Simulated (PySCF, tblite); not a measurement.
# C₉H₁₂: diradical character, part 2 of 3

tblite 0.8.0 and PySCF 2.14.0. Atoms count from 0. The steps go on from the part before.

## (6) Diradical character (C9H12 (triplet)): CASSCF and SC-NEVPT2/def2-SVP (6,6), geometry of multiplicity 1

The job: settings as JSON, then the geometry in Å.

```
{"job": {"kind": "cas", "basis": "def2-SVP", "active": "natural", "max": 8}, "charge": 0, "high_spin_multiplicity": 3}
C      3.891048     0.917567     0.326385
C      3.211419    -0.436018     0.533078
C      1.772480    -0.403240     0.304195
C      0.573855    -0.352228     0.100752
C     -0.832465    -0.273649    -0.085792
C     -1.535489    -0.743413    -1.135658
C     -2.995516    -0.424467    -1.020199
C     -3.146343     0.007958     0.449147
C     -1.741186     0.437385     0.896754
H      3.470337     1.675645     1.002910
H      3.751732     1.273753    -0.704622
H      4.971055     0.842961     0.522220
H      3.663637    -1.188063    -0.136347
H      3.402447    -0.796371     1.559073
H     -1.089311    -1.251578    -1.993063
H     -3.264076     0.389234    -1.721352
H     -3.645746    -1.275074    -1.283431
H     -3.467861    -0.858590     1.048119
H     -3.901636     0.794618     0.590245
H     -1.587679     1.528714     0.816060
H     -1.518542     0.168640     1.940983
```

With the program's defaults for keys left out, this is: CASSCF and SC-NEVPT2/def2-SVP spin states, gas phase.

What it wrote:

```text
start orbitals: natural orbitals of the high-spin HF determinant (converged)
active space: 6 electrons in 6 orbitals, 30 closed; orbitals optimised for multiplicities 3 1
macro   0  E = -347.4950254739  dE =  0.000e+00  |g| = 1.544e-01
macro   1  E = -347.5015542879  dE = -6.529e-03  |g| = 4.961e-02
macro   2  E = -347.5022076041  dE = -6.533e-04  |g| = 1.510e-02
macro   3  E = -347.5022392050  dE = -3.160e-05  |g| = 4.885e-03
macro   4  E = -347.5022431098  dE = -3.905e-06  |g| = 1.166e-03
macro   5  E = -347.5022433695  dE = -2.598e-07  |g| = 4.217e-04
macro   6  E = -347.5022434243  dE = -5.472e-08  |g| = 1.871e-04
CASSCF converged, mean energy = -347.5022434243
2S+1 = 3  root 0  E(CAS) = -347.43330926  E(NEVPT2) = -348.54524143  occupations 1.940 1.926 1.021 0.981 0.073 0.060
2S+1 = 3  root 1  E(CAS) = -347.32336644  E(NEVPT2) = -348.46425538  occupations 1.804 1.779 1.259 0.763 0.199 0.196
2S+1 = 1  root 0  E(CAS) = -347.57117759  E(NEVPT2) = -348.68698795  occupations 1.946 1.940 1.897 0.107 0.060 0.050
2S+1 = 1  root 1  E(CAS) = -347.28761591  E(NEVPT2) = -348.45292111  occupations 1.971 1.921 1.034 0.965 0.072 0.037
2S+1 = 1  root 2  E(CAS) = -347.27372880  E(NEVPT2) = -348.44095239  occupations 1.896 1.872 1.332 0.693 0.127 0.080
D(spin-spin) = -0.2984 cm-1, E/D = 0.013
D(spin-orbit) = 0.0008 cm-1, D(total) = -0.2981 cm-1, E/D = 0.013
```

Wall time 17 s (1 thread of Arm Neoverse V1, shared host); peak memory 0.52 GiB.

In short:

```
                   quantity           value
low less high spin (NEVPT2)  -88.9 kcal/mol
         diradical index y0            0.11
               zero-field D     -0.298 cm⁻¹
```

## (7) Diradical character (C₉H₁₂ (triplet)): CASSCF and SC-NEVPT2/def2-SVP (2,2), geometry of multiplicity 1

The job, as its differences from that of step 6:

```diff
@@ -1,2 +1,2 @@
-{"job": {"kind": "cas", "basis": "def2-SVP", "active": "natural", "max": 8}, "charge": 0, "high_spin_multiplicity": 3}
+{"job": {"kind": "cas", "basis": "def2-SVP", "active": "magnetic"}, "charge": 0, "high_spin_multiplicity": 3}
 C      3.891048     0.917567     0.326385
```

Level: CASSCF and SC-NEVPT2/def2-SVP spin states, gas phase.

What it wrote:

```text
start orbitals: natural orbitals of the high-spin HF determinant (converged)
active space: 2 electrons in 2 orbitals, 32 closed; orbitals optimised for multiplicities 3 1
macro   0  E = -347.4227825980  dE =  0.000e+00  |g| = 1.614e-01
macro   1  E = -347.4287867381  dE = -6.004e-03  |g| = 6.840e-02
macro   2  E = -347.4305458949  dE = -1.759e-03  |g| = 4.085e-02
macro   3  E = -347.4312167296  dE = -6.708e-04  |g| = 3.150e-02
macro   4  E = -347.4317863808  dE = -5.697e-04  |g| = 2.284e-02
macro   5  E = -347.4318737151  dE = -8.733e-05  |g| = 9.206e-03
macro   6  E = -347.4318840204  dE = -1.031e-05  |g| = 2.876e-03
macro   7  E = -347.4318851280  dE = -1.108e-06  |g| = 1.045e-03
macro   8  E = -347.4318853242  dE = -1.962e-07  |g| = 4.601e-04
macro   9  E = -347.4318853821  dE = -5.790e-08  |g| = 2.584e-04
CASSCF converged, mean energy = -347.4318853821
2S+1 = 3  root 0  E(CAS) = -347.36165116  E(NEVPT2) = -348.54416371  occupations 1.000 1.000
2S+1 = 1  root 0  E(CAS) = -347.50211960  E(NEVPT2) = -348.69571453  occupations 1.907 0.093
2S+1 = 1  root 1  E(CAS) = -347.14473873  E(NEVPT2) = -348.46340292  occupations 1.042 0.958
2S+1 = 1  root 2  E(CAS) = -346.98605286  E(NEVPT2) = -348.30969363  occupations 1.908 0.092
D(spin-spin) = -0.3401 cm-1, E/D = 0.068
D(spin-orbit) = 0.0000 cm-1, D(total) = -0.3401 cm-1, E/D = 0.068
```

It took 15 s on 1 thread of Arm Neoverse V1, shared host; peak memory 0.52 GiB.

In short:

```
                   quantity           value
low less high spin (NEVPT2)  -95.1 kcal/mol
         diradical index y0            0.09
               zero-field D     -0.340 cm⁻¹
```

## (8) Diradical character (C9H12 (triplet)): M06/def2-SVP, geometry of multiplicity 1

The job, as its differences from that of step 7:

```diff
@@ -1,2 +1,2 @@
-{"job": {"kind": "cas", "basis": "def2-SVP", "active": "magnetic"}, "charge": 0, "high_spin_multiplicity": 3}
+{"job": {"kind": "bs", "xc": "M06", "basis": "def2-SVP", "rks": true, "grid": 2}, "charge": 0, "high_spin_multiplicity": 3}
 C      3.891048     0.917567     0.326385
```

Level: M06/def2-SVP high-spin, broken-symmetry and restricted single points, gas phase.

What it wrote:

```text
high-spin state, multiplicity 3
final grid: 165336 points
cycle   1  E = -349.4400314481  dE = -5.195e-02  |g| = 8.089e-02  |ddm| = 1.184e+00
cycle   2  E = -349.4425036627  dE = -2.472e-03  |g| = 7.961e-02  |ddm| = 2.519e-01
cycle   3  E = -349.4462056961  dE = -3.702e-03  |g| = 2.010e-02  |ddm| = 1.217e-01
cycle   4  E = -349.4467035369  dE = -4.978e-04  |g| = 1.830e-02  |ddm| = 6.919e-02
cycle   5  E = -349.4470962372  dE = -3.927e-04  |g| = 8.735e-03  |ddm| = 3.962e-02
cycle   6  E = -349.4471814854  dE = -8.525e-05  |g| = 4.691e-03  |ddm| = 2.494e-02
cycle   7  E = -349.4472078453  dE = -2.636e-05  |g| = 1.513e-03  |ddm| = 1.414e-02
cycle   8  E = -349.4472109678  dE = -3.122e-06  |g| = 7.026e-04  |ddm| = 4.737e-03
cycle   9  E = -349.4472115694  dE = -6.016e-07  |g| = 1.907e-04  |ddm| = 2.238e-03
cycle  10  E = -349.4472116252  dE = -5.584e-08  |g| = 5.487e-05  |ddm| = 6.469e-04
cycle  11  E = -349.4472116298  dE = -4.627e-09  |g| = 3.256e-05  |ddm| = 2.096e-04
converged SCF energy = -349.4472116298

broken-symmetry state, M_S = 0, start: spins of the second site flipped
final grid: 165336 points
cycle   1  E = -349.5499804153  dE = -1.084e-01  |g| = 5.894e-02  |ddm| = 8.678e-01
cycle   2  E = -349.5625615580  dE = -1.258e-02  |g| = 3.843e-02  |ddm| = 2.705e-01
cycle   3  E = -349.5656683765  dE = -3.107e-03  |g| = 3.867e-02  |ddm| = 1.142e-01
cycle   4  E = -349.5681585620  dE = -2.490e-03  |g| = 2.125e-02  |ddm| = 9.486e-02
cycle   5  E = -349.5696492277  dE = -1.491e-03  |g| = 1.582e-02  |ddm| = 9.554e-02
cycle   6  E = -349.5702430701  dE = -5.938e-04  |g| = 8.511e-03  |ddm| = 6.373e-02
cycle   7  E = -349.5704077966  dE = -1.647e-04  |g| = 3.991e-03  |ddm| = 3.831e-02
cycle   8  E = -349.5704348889  dE = -2.709e-05  |g| = 1.472e-03  |ddm| = 1.400e-02
cycle   9  E = -349.5704407460  dE = -5.857e-06  |g| = 7.037e-04  |ddm| = 6.450e-03
cycle  10  E = -349.5704420616  dE = -1.316e-06  |g| = 4.998e-04  |ddm| = 2.413e-03
cycle  11  E = -349.5704426845  dE = -6.229e-07  |g| = 1.849e-04  |ddm| = 1.927e-03
cycle  12  E = -349.5704427703  dE = -8.576e-08  |g| = 8.165e-05  |ddm| = 8.083e-04
cycle  13  E = -349.5704427775  dE = -7.146e-09  |g| = 4.477e-05  |ddm| = 2.426e-04
converged SCF energy = -349.5704427775

<S^2> high spin = 2.0163, broken symmetry = 0.0000
E(HS) - E(BS) = 27046.11 cm-1
J_noodleman = -27046.11 cm-1
J_unprojected = -13523.06 cm-1
J_yamaguchi = -13413.97 cm-1

restricted closed-shell singlet
final grid: 165336 points
cycle   1  E = -349.5657134349  dE = -1.330e-03  |g| = 1.297e-01  |ddm| = 3.758e-01
cycle   2  E = -349.5545171414  dE =  1.120e-02  |g| = 2.398e-01  |ddm| = 4.400e-01
cycle   3  E = -349.5703520191  dE = -1.583e-02  |g| = 1.924e-02  |ddm| = 2.791e-01
cycle   4  E = -349.5704198295  dE = -6.781e-05  |g| = 9.368e-03  |ddm| = 2.794e-02
cycle   5  E = -349.5704405189  dE = -2.069e-05  |g| = 2.734e-03  |ddm| = 1.094e-02
cycle   6  E = -349.5704424973  dE = -1.978e-06  |g| = 9.558e-04  |ddm| = 4.786e-03
cycle   7  E = -349.5704427630  dE = -2.657e-07  |g| = 1.802e-04  |ddm| = 1.487e-03
cycle   8  E = -349.5704427761  dE = -1.310e-08  |g| = 8.520e-05  |ddm| = 4.046e-04
cycle   9  E = -349.5704427793  dE = -3.183e-09  |g| = 2.113e-05  |ddm| = 1.804e-04
converged SCF energy = -349.5704427793
```

It took 1.7 min on 1 thread of Arm Neoverse V1, shared host; peak memory 0.84 GiB.

The broken-symmetry state collapsed to a closed shell, so its J has no meaning.

In short:

```
                   quantity           value
closed shell less high spin  -77.3 kcal/mol
```

## (9) Diradical character (C₉H₁₂ (triplet)): CASSCF and SC-NEVPT2/def2-SVP (2,2), geometry of multiplicity 1

The job, as its differences from that of step 8:

```diff
@@ -1,2 +1,2 @@
-{"job": {"kind": "bs", "xc": "M06", "basis": "def2-SVP", "rks": true, "grid": 2}, "charge": 0, "high_spin_multiplicity": 3}
+{"job": {"kind": "cas", "basis": "def2-SVP", "active": "magnetic", "xc": "BHandHLYP"}, "charge": 0, "high_spin_multiplicity": 3}
 C      3.891048     0.917567     0.326385
```

Level: CASSCF and SC-NEVPT2/def2-SVP spin states, gas phase.

What it wrote:

```text
start orbitals: natural orbitals of the high-spin BHandHLYP determinant (converged)
active space: 2 electrons in 2 orbitals, 32 closed; orbitals optimised for multiplicities 3 1
macro   0  E = -347.4065369499  dE =  0.000e+00  |g| = 5.892e-01
macro   1  E = -347.4252358244  dE = -1.870e-02  |g| = 1.312e-01
macro   2  E = -347.4281387341  dE = -2.903e-03  |g| = 7.387e-02
macro   3  E = -347.4298692842  dE = -1.731e-03  |g| = 7.088e-02
macro   4  E = -347.4313569619  dE = -1.488e-03  |g| = 5.561e-02
macro   5  E = -347.4317940583  dE = -4.371e-04  |g| = 2.245e-02
macro   6  E = -347.4318785110  dE = -8.445e-05  |g| = 7.596e-03
macro   7  E = -347.4318831891  dE = -4.678e-06  |g| = 4.275e-03
macro   8  E = -347.4318849107  dE = -1.722e-06  |g| = 1.166e-03
macro   9  E = -347.4318852580  dE = -3.472e-07  |g| = 5.996e-04
macro  10  E = -347.4318853870  dE = -1.290e-07  |g| = 2.705e-04
macro  11  E = -347.4318853997  dE = -1.275e-08  |g| = 9.683e-05
CASSCF converged, mean energy = -347.4318853997
2S+1 = 3  root 0  E(CAS) = -347.36165656  E(NEVPT2) = -348.54416755  occupations 1.000 1.000
2S+1 = 1  root 0  E(CAS) = -347.50211424  E(NEVPT2) = -348.69571399  occupations 1.907 0.093
2S+1 = 1  root 1  E(CAS) = -347.14476097  E(NEVPT2) = -348.46340513  occupations 1.042 0.958
2S+1 = 1  root 2  E(CAS) = -346.98608629  E(NEVPT2) = -348.30969846  occupations 1.908 0.092
D(spin-spin) = -0.3401 cm-1, E/D = 0.068
D(spin-orbit) = 0.0000 cm-1, D(total) = -0.3401 cm-1, E/D = 0.068
```

Run time: 39 s. Hardware: 1 thread of Arm Neoverse V1, shared host; peak memory 0.77 GiB.

From this job:

```
                   quantity           value
low less high spin (NEVPT2)  -95.1 kcal/mol
         diradical index y0            0.09
               zero-field D     -0.340 cm⁻¹
```

## (10) Diradical character (C9H12 (triplet)): CASSCF and SC-NEVPT2/def2-SVP (4,4), geometry of multiplicity 3

The job: settings as JSON, then the geometry in Å.

```
{"job": {"kind": "cas", "basis": "def2-SVP", "active": "natural", "max": 4}, "charge": 0, "high_spin_multiplicity": 3}
C      3.940767     0.807742     0.369167
C      3.163501    -0.485607     0.629021
C      1.735557    -0.369477     0.379096
C      0.534214    -0.172670     0.135259
C     -0.778425     0.044466    -0.153223
C     -1.531491    -0.517774    -1.328157
C     -2.975332    -0.621111    -0.957619
C     -3.030385    -0.233740     0.531962
C     -1.807069     0.673806     0.743221
H      3.570926     1.622712     1.008456
H      3.834221     1.126386    -0.678049
H      5.011310     0.662923     0.579332
H      3.572908    -1.296832     0.001749
H      3.324445    -0.806637     1.674251
H     -1.178531    -0.426657    -2.358712
H     -3.572497     0.084373    -1.569393
H     -3.416038    -1.616775    -1.151171
H     -2.919542    -1.135242     1.155597
H     -3.979719     0.245367     0.814863
H     -2.038954     1.699997     0.394293
H     -1.477708     0.748534     1.789516
```

With the program's defaults for keys left out, this is: CASSCF and SC-NEVPT2/def2-SVP spin states, gas phase.

What it wrote:

```text
start orbitals: natural orbitals of the high-spin HF determinant (converged)
active space: 4 electrons in 4 orbitals, 31 closed; orbitals optimised for multiplicities 3 1
macro   0  E = -347.4492654538  dE =  0.000e+00  |g| = 9.757e-02
macro   1  E = -347.4516328825  dE = -2.367e-03  |g| = 3.204e-02
macro   2  E = -347.4519552152  dE = -3.223e-04  |g| = 9.638e-03
macro   3  E = -347.4519822548  dE = -2.704e-05  |g| = 4.244e-03
macro   4  E = -347.4519961744  dE = -1.392e-05  |g| = 2.421e-03
macro   5  E = -347.4520000328  dE = -3.858e-06  |g| = 1.816e-03
macro   6  E = -347.4520023550  dE = -2.322e-06  |g| = 9.304e-04
macro   7  E = -347.4520028530  dE = -4.980e-07  |g| = 5.481e-04
macro   8  E = -347.4520030221  dE = -1.690e-07  |g| = 2.787e-04
macro   9  E = -347.4520030668  dE = -4.472e-08  |g| = 1.487e-04
CASSCF converged, mean energy = -347.4520030668
2S+1 = 3  root 0  E(CAS) = -347.42154042  E(NEVPT2) = -348.58135700  occupations 1.930 1.010 0.990 0.070
2S+1 = 3  root 1  E(CAS) = -347.27830463  E(NEVPT2) = -348.44686870  occupations 1.600 1.193 0.897 0.310
2S+1 = 1  root 0  E(CAS) = -347.48246572  E(NEVPT2) = -348.65259373  occupations 1.942 1.754 0.248 0.055
2S+1 = 1  root 1  E(CAS) = -347.26827387  E(NEVPT2) = -348.43918515  occupations 1.648 1.245 0.850 0.257
2S+1 = 1  root 2  E(CAS) = -347.19504619  E(NEVPT2) = -348.50580905  occupations 1.952 1.207 0.818 0.022
D(spin-spin) = -0.1918 cm-1, E/D = 0.047
D(spin-orbit) = -0.0000 cm-1, D(total) = -0.1918 cm-1, E/D = 0.047
```

Wall time 29 s (1 thread of Arm Neoverse V1, shared host); peak memory 0.62 GiB.

From this job:

```
                   quantity           value
                 J (CASSCF)      -6686 cm⁻¹
                 J (NEVPT2)      -7817 cm⁻¹
low less high spin (NEVPT2)  -44.7 kcal/mol
         diradical index y0            0.25
               zero-field D     -0.192 cm⁻¹
```

## (11) Diradical character (C₉H₁₂ (triplet)): CASSCF and SC-NEVPT2/def2-SVP (6,6), geometry of multiplicity 3

The job, as its differences from that of step 10:

```diff
@@ -1,2 +1,2 @@
-{"job": {"kind": "cas", "basis": "def2-SVP", "active": "natural", "max": 4}, "charge": 0, "high_spin_multiplicity": 3}
+{"job": {"kind": "cas", "basis": "def2-SVP", "active": "natural", "max": 8}, "charge": 0, "high_spin_multiplicity": 3}
 C      3.940767     0.807742     0.369167
```

Method: CASSCF and SC-NEVPT2/def2-SVP spin states, gas phase.

What it wrote:

```text
start orbitals: natural orbitals of the high-spin HF determinant (converged)
active space: 6 electrons in 6 orbitals, 30 closed; orbitals optimised for multiplicities 3 1
macro   0  E = -347.4882155072  dE =  0.000e+00  |g| = 1.259e-01
macro   1  E = -347.4936538072  dE = -5.438e-03  |g| = 4.265e-02
macro   2  E = -347.4943383594  dE = -6.846e-04  |g| = 1.198e-02
macro   3  E = -347.4943714852  dE = -3.313e-05  |g| = 4.945e-03
macro   4  E = -347.4943832741  dE = -1.179e-05  |g| = 2.226e-03
macro   5  E = -347.4943863651  dE = -3.091e-06  |g| = 1.796e-03
macro   6  E = -347.4943885025  dE = -2.137e-06  |g| = 9.054e-04
macro   7  E = -347.4943890075  dE = -5.050e-07  |g| = 5.594e-04
macro   8  E = -347.4943892348  dE = -2.273e-07  |g| = 3.575e-04
macro   9  E = -347.4943892897  dE = -5.486e-08  |g| = 1.936e-04
CASSCF converged, mean energy = -347.4943892897
2S+1 = 3  root 0  E(CAS) = -347.46241382  E(NEVPT2) = -348.57390341  occupations 1.937 1.932 1.008 0.994 0.066 0.063
2S+1 = 3  root 1  E(CAS) = -347.30995255  E(NEVPT2) = -348.45065440  occupations 1.888 1.670 1.184 0.903 0.241 0.115
2S+1 = 1  root 0  E(CAS) = -347.52636476  E(NEVPT2) = -348.64482059  occupations 1.941 1.937 1.767 0.236 0.063 0.056
2S+1 = 1  root 1  E(CAS) = -347.29951063  E(NEVPT2) = -348.45238758  occupations 1.949 1.826 1.258 0.777 0.128 0.063
2S+1 = 1  root 2  E(CAS) = -347.29664838  E(NEVPT2) = -348.44829222  occupations 1.953 1.782 1.152 0.925 0.135 0.053
D(spin-spin) = -0.2071 cm-1, E/D = 0.046
D(spin-orbit) = 0.0006 cm-1, D(total) = -0.2070 cm-1, E/D = 0.046
```

Wall time 18 s (1 thread of Arm Neoverse V1, shared host); peak memory 0.5 GiB.

Key values:

```
                   quantity           value
                 J (CASSCF)      -7018 cm⁻¹
                 J (NEVPT2)      -7782 cm⁻¹
low less high spin (NEVPT2)  -44.5 kcal/mol
         diradical index y0            0.24
               zero-field D     -0.207 cm⁻¹
```

[end of part 2 of 3]
